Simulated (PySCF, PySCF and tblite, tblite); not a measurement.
# 4-(methylthio)phenol (C7H8OS): a path driven as rotation about a bond, and NMR exchange

How fast is rotation about a bond in 4-(methylthio)phenol (C7H8OS) (`CSc1ccc(O)cc1`), and when do the exchanging lines merge?

Computed with tblite 0.8.0 (tight binding) and PySCF 2.14.0 (DFT, with response routines of our own); each step states its level. Atoms count from 0 throughout.

## (1) The starting structure

17 atoms, charge 0, multiplicity 1; geometry from: force field or distance geometry start.

Bonds of the start (Å): C0–H10 1.09, C0–H11 1.09, C0–H9 1.11, C0–S1 1.81, C2–C3 1.38, C2–C8 1.40, C3–C4 1.39, C3–H12 1.10, C4–C5 1.39, C4–H13 1.09, C5–C7 1.39, C5–O6 1.37, C7–C8 1.40, C7–H15 1.07, C8–H16 1.09, O6–H14 0.97, S1–C2 1.80.

## (2) GFN2-xTB relaxation, start minimum

Job settings and geometry (Å):

```
{"job": {"xc": "GFN2-xTB", "basis": "xTB", "kind": "relax"}, "charge": 0, "multiplicity": 1}
C     -3.123300    -0.168100    -0.115200
S     -2.111300     1.006700     0.809800
C     -0.472800     0.469100     0.309400
C     -0.057400    -0.844200     0.444500
C      1.225500    -1.229800     0.057100
C      2.080600    -0.279400    -0.492900
O      3.329200    -0.686700    -0.873400
C      1.691600     1.050300    -0.626000
C      0.405700     1.416700    -0.225300
H     -4.187000     0.112500     0.005500
H     -2.882800    -0.134700    -1.179600
H     -3.008900    -1.187100     0.262400
H     -0.713800    -1.599400     0.903600
H      1.560500    -2.257600     0.161000
H      3.815500     0.085300    -1.207800
H      2.348100     1.797300    -1.032300
H      0.093500     2.460900    -0.329500
```

Command:

```console
OMP_NUM_THREADS=1 python ens_run.py task.json out
```

This one command runs the whole study; its stages follow in the order run.

Standard output:

```text
step      E/eV     max force
  0    -717.24268    1.156
  1    -717.28224    0.393
  2    -717.29186    0.233
  3    -717.29788    0.148
  4    -717.30055    0.102
  5    -717.30149    0.087
  6    -717.30215    0.089
  7    -717.30287    0.073
  8    -717.30335    0.052
  9    -717.30360    0.043
 10    -717.30375    0.034
 11    -717.30390    0.040
 12    -717.30401    0.023
 13    -717.30408    0.018
 14    -717.30413    0.020
 15    -717.30419    0.029
 16    -717.30427    0.029
 17    -717.30434    0.026
 18    -717.30442    0.021
 19    -717.30449    0.026
 20    -717.30457    0.028
 21    -717.30465    0.022
 22    -717.30471    0.023
 23    -717.30479    0.020
 24    -717.30487    0.027
 25    -717.30495    0.024
 26    -717.30504    0.021
 27    -717.30517    0.035
 28    -717.30536    0.046
 29    -717.30563    0.043
 30    -717.30592    0.041
 31    -717.30618    0.040
 32    -717.30646    0.043
 33    -717.30678    0.052
 34    -717.30716    0.048
 35    -717.30752    0.044
 36    -717.30786    0.047
 37    -717.30820    0.050
 38    -717.30858    0.054
 39    -717.30896    0.046
 40    -717.30933    0.051
 41    -717.30978    0.054
 42    -717.31050    0.082
 43    -717.31154    0.106
 44    -717.31232    0.130
 45    -717.31181    0.227
 46    -717.31400    0.058
 47    -717.31453    0.055
 48    -717.31612    0.105
 49    -717.31678    0.081
 50    -717.31810    0.066
 51    -717.31910    0.079
 52    -717.32053    0.125
 53    -717.32216    0.228
 54    -717.32418    0.146
 55    -717.32656    0.077
 56    -717.32754    0.087
 57    -717.32962    0.090
 58    -717.33068    0.071
 59    -717.33167    0.077
 60    -717.33232    0.061
 61    -717.33306    0.047
 62    -717.33341    0.048
 63    -717.33371    0.045
 64    -717.33399    0.044
 65    -717.33436    0.041
 66    -717.33468    0.044
 67    -717.33492    0.035
 68    -717.33510    0.037
 69    -717.33532    0.043
 70    -717.33561    0.040
 71    -717.33589    0.044
 72    -717.33608    0.032
 73    -717.33622    0.030
 74    -717.33640    0.031
 75    -717.33664    0.039
 76    -717.33687    0.035
 77    -717.33700    0.023
 78    -717.33707    0.026
 79    -717.33713    0.023
 80    -717.33720    0.018
 81    -717.33728    0.019
 82    -717.33732    0.022
 83    -717.33738    0.023
 84    -717.33745    0.021
 85    -717.33755    0.027
 86    -717.33766    0.027
 87    -717.33778    0.033
 88    -717.33791    0.036
 89    -717.33807    0.034
 90    -717.33824    0.032
 91    -717.33838    0.025
 92    -717.33848    0.023
 93    -717.33858    0.021
 94    -717.33867    0.020
 95    -717.33874    0.021
 96    -717.33880    0.022
 97    -717.33886    0.024
 98    -717.33895    0.027
 99    -717.33913    0.038
100    -717.33939    0.041
101    -717.33970    0.049
102    -717.33997    0.055
103    -717.34016    0.041
104    -717.34028    0.024
105    -717.34038    0.023
106    -717.34047    0.031
107    -717.34056    0.041
108    -717.34066    0.032
109    -717.34077    0.023
110    -717.34090    0.023
111    -717.34102    0.026
112    -717.34122    0.027
113    -717.34144    0.039
114    -717.34158    0.034
115    -717.34162    0.053
116    -717.34180    0.028
117    -717.34187    0.020
118    -717.34194    0.020
119    -717.34201    0.015
120    -717.34206    0.014
121    -717.34210    0.013
122    -717.34214    0.014
123    -717.34216    0.015
124    -717.34218    0.009
125    -717.34219    0.011
126    -717.34221    0.009
127    -717.34222    0.009
128    -717.34222    0.006
129    -717.34223    0.005
130    -717.34223    0.004
131    -717.34224    0.004
132    -717.34224    0.003
133    -717.34224    0.004
134    -717.34224    0.003
```

Gain 0.100 eV; displacement 0.55 Å root mean square.

## (3) Relaxed scan, rotation

Job settings and geometry (Å):

```
{"job": {"xc": "GFN2-xTB", "basis": "xTB", "coordinate": [["t", [4, 5, 6, 14], 0.5], ["t", [7, 5, 6, 14], 0.5]], "kind": "drive"}, "charge": 0, "multiplicity": 1}
C     -3.180694    -0.311573     0.232112
S     -2.160912     1.178511     0.045358
C     -0.516307     0.550571    -0.138582
C     -0.187662    -0.797530    -0.116908
C      1.127498    -1.192887    -0.269495
C      2.132519    -0.249281    -0.444694
O      3.414016    -0.686365    -0.590907
C      1.801734     1.101799    -0.465859
C      0.488824     1.496666    -0.314176
H     -4.200434     0.044697     0.340631
H     -3.099728    -0.930935    -0.656413
H     -2.884042    -0.856644     1.123559
H     -0.943078    -1.554506     0.017781
H      1.391845    -2.238198    -0.254697
H      4.003904     0.068530    -0.703750
H      2.576228     1.845052    -0.602066
H      0.229292     2.544122    -0.330522
```

Standard output:

```text
point  coordinate     E/eV
  0    104.700     -717.32596
  1    119.500     -717.28399
  2    134.400     -717.22496
  3    149.500     -717.16507
  4    164.700     -717.12026
  5    180.000     -717.10299
  6    195.200     -717.11766
  7    210.400     -717.15960
  8    225.500     -717.21703
  9    240.400     -717.27623
 10    255.200     -717.31780
 11    270.000     -717.33252
```

The highest point is number 5, 5.1 kcal/mol above the first.

## (4) Nudged elastic band, leg 1

The job, as its differences from that of step 3:

```diff
@@ -1,2 +1,2 @@
-{"job": {"xc": "GFN2-xTB", "basis": "xTB", "coordinate": [["t", [4, 5, 6, 14], 0.5], ["t", [7, 5, 6, 14], 0.5]], "kind": "drive"}, "charge": 0, "multiplicity": 1}
+{"job": {"xc": "GFN2-xTB", "basis": "xTB", "kind": "neb"}, "charge": 0, "multiplicity": 1}
 C     -3.180694    -0.311573     0.232112
```

Standard output:

```text
image   E - E0 / eV
  0       0.0000
  1       0.0563
  2       0.1845
  3       0.2384
  4       0.1539
  5       0.0453
  6       0.0081
```

The highest point is number 3, 5.5 kcal/mol above the first.

## (5) Saddle search, leg 1

Job settings and geometry (Å):

```
{"job": {"xc": "GFN2-xTB", "basis": "xTB", "kind": "saddle"}, "charge": 0, "multiplicity": 1}
C     -3.171467    -0.340283     0.438823
S     -2.158875     1.162670     0.330884
C     -0.514041     0.571552     0.069837
C     -0.144989    -0.765201     0.090177
C      1.173708    -1.118553    -0.137137
C      2.130764    -0.145300    -0.388804
O      3.431863    -0.498418    -0.691345
C      1.759002     1.195891    -0.399324
C      0.447397     1.550836    -0.170285
H     -4.196891     0.006880     0.524041
H     -3.054358    -0.930394    -0.464805
H     -2.900520    -0.909977     1.322446
H     -0.868867    -1.544062     0.275544
H      1.461957    -2.159536    -0.129828
H      3.949655    -0.612271     0.111838
H      2.505444     1.946954    -0.604165
H      0.150218     2.589211    -0.177898
```

Standard output:

```text
step      E/eV     max force
  0    -717.10385   0.0425
  1    -717.10447   0.0727
  2    -717.10457   0.0122
  3    -717.10458   0.0022
lowest wavenumbers (cm-1): -411.5 31.1 111.5 181.3 218.2 283.3
```

Point group C1; 1 imaginary mode, 412i cm⁻¹, carried by H14. Steps downhill from it reached both ends.

## (6) Shieldings, start: PBE0/pcSseg-1

Job settings and geometry (Å):

```
{"job": {"kind": "nmr", "xc": "PBE0", "basis": "pcSseg-1", "pop": false}, "charge": 0, "multiplicity": 1}
C     -3.180694    -0.311573     0.232112
S     -2.160912     1.178511     0.045358
C     -0.516307     0.550571    -0.138582
C     -0.187662    -0.797530    -0.116908
C      1.127498    -1.192887    -0.269495
C      2.132519    -0.249281    -0.444694
O      3.414016    -0.686365    -0.590907
C      1.801734     1.101799    -0.465859
C      0.488824     1.496666    -0.314176
H     -4.200434     0.044697     0.340631
H     -3.099728    -0.930935    -0.656413
H     -2.884042    -0.856644     1.123559
H     -0.943078    -1.554506     0.017781
H      1.391845    -2.238198    -0.254697
H      4.003904     0.068530    -0.703750
H      2.576228     1.845052    -0.602066
H      0.229292     2.544122    -0.330522
```

Standard output:

```text
coarse grid: 15272 points
cycle   1  E = -744.2292076690  dE =  1.571e+00  |g| = 6.005e-01  |ddm| = 4.185e+00
cycle   2  E = -744.2005678573  dE =  2.864e-02  |g| = 7.495e-01  |ddm| = 1.270e+00
cycle   3  E = -744.3012064230  dE = -1.006e-01  |g| = 1.008e-01  |ddm| = 7.199e-01
cycle   4  E = -744.3031430213  dE = -1.937e-03  |g| = 3.459e-02  |ddm| = 1.275e-01
cycle   5  E = -744.3033971312  dE = -2.541e-04  |g| = 1.243e-02  |ddm| = 4.607e-02
cycle   6  E = -744.3034334319  dE = -3.630e-05  |g| = 4.203e-03  |ddm| = 1.609e-02
cycle   7  E = -744.3034376522  dE = -4.220e-06  |g| = 1.456e-03  |ddm| = 5.638e-03
final grid: 144392 points
cycle   8  E = -744.3692000747  dE = -3.890e-05  |g| = 1.187e-02  |ddm| = 5.531e-02
cycle   9  E = -744.3691705887  dE =  2.949e-05  |g| = 1.663e-02  |ddm| = 2.665e-02
cycle  10  E = -744.3692323611  dE = -6.177e-05  |g| = 1.414e-03  |ddm| = 1.637e-02
cycle  11  E = -744.3692327622  dE = -4.011e-07  |g| = 3.101e-04  |ddm| = 1.449e-03
cycle  12  E = -744.3692327824  dE = -2.021e-08  |g| = 1.322e-04  |ddm| = 4.557e-04
cycle  13  E = -744.3692327863  dE = -3.889e-09  |g| = 5.226e-05  |ddm| = 1.745e-04
cycle  14  E = -744.3692327870  dE = -7.017e-10  |g| = 1.003e-05  |ddm| = 7.480e-05
converged SCF energy = -744.3692327870

GIAO shielding tensors (ppm)
atom      isotropic    diamagn.    paramagn.     s11        s22        s33       span
  0 C      168.473     252.141     -83.669    159.662    163.088    182.668     23.006
  1 S      498.378    1056.550    -558.171    354.634    404.200    736.301    381.667
  2 C       49.603     261.831    -212.229    -36.794     30.179    155.423    192.217
  3 C       60.260     252.984    -192.724    -43.711     47.112    177.379    221.090
  4 C       66.234     252.557    -186.323    -21.268     52.170    167.800    189.068
  5 C       26.735     257.159    -230.424    -59.138     17.228    122.117    181.255
  6 O      215.537     385.212    -169.675    170.652    220.732    255.229     84.577
  7 C       68.505     257.739    -189.235    -17.251     65.736    157.029    174.280
  8 C       56.084     251.195    -195.111    -44.739     48.505    164.486    209.225
  9 H       29.471      27.768       1.704     24.177     26.700     37.537     13.361
 10 H       29.306      30.856      -1.549     24.733     26.777     36.409     11.675
 11 H       29.289      31.224      -1.935     24.704     26.746     36.417     11.713
 12 H       24.800      34.758      -9.958     19.808     23.644     30.949     11.141
 13 H       24.554      30.581      -6.027     20.685     24.946     28.029      7.344
 14 H       27.707      30.275      -2.568     19.777     26.507     36.838     17.060
 15 H       25.038      31.605      -6.567     21.346     25.684     28.084      6.737
 16 H       24.445      31.784      -7.339     19.885     23.861     29.590      9.705
```

It took 29 s on 1 thread of Arm Neoverse V1, shared host; peak memory 0.89 GiB.

Key values: HOMO -5.72 eV, LUMO -0.36 eV; dipole 0.25 D.

[end of part 1 of 2]
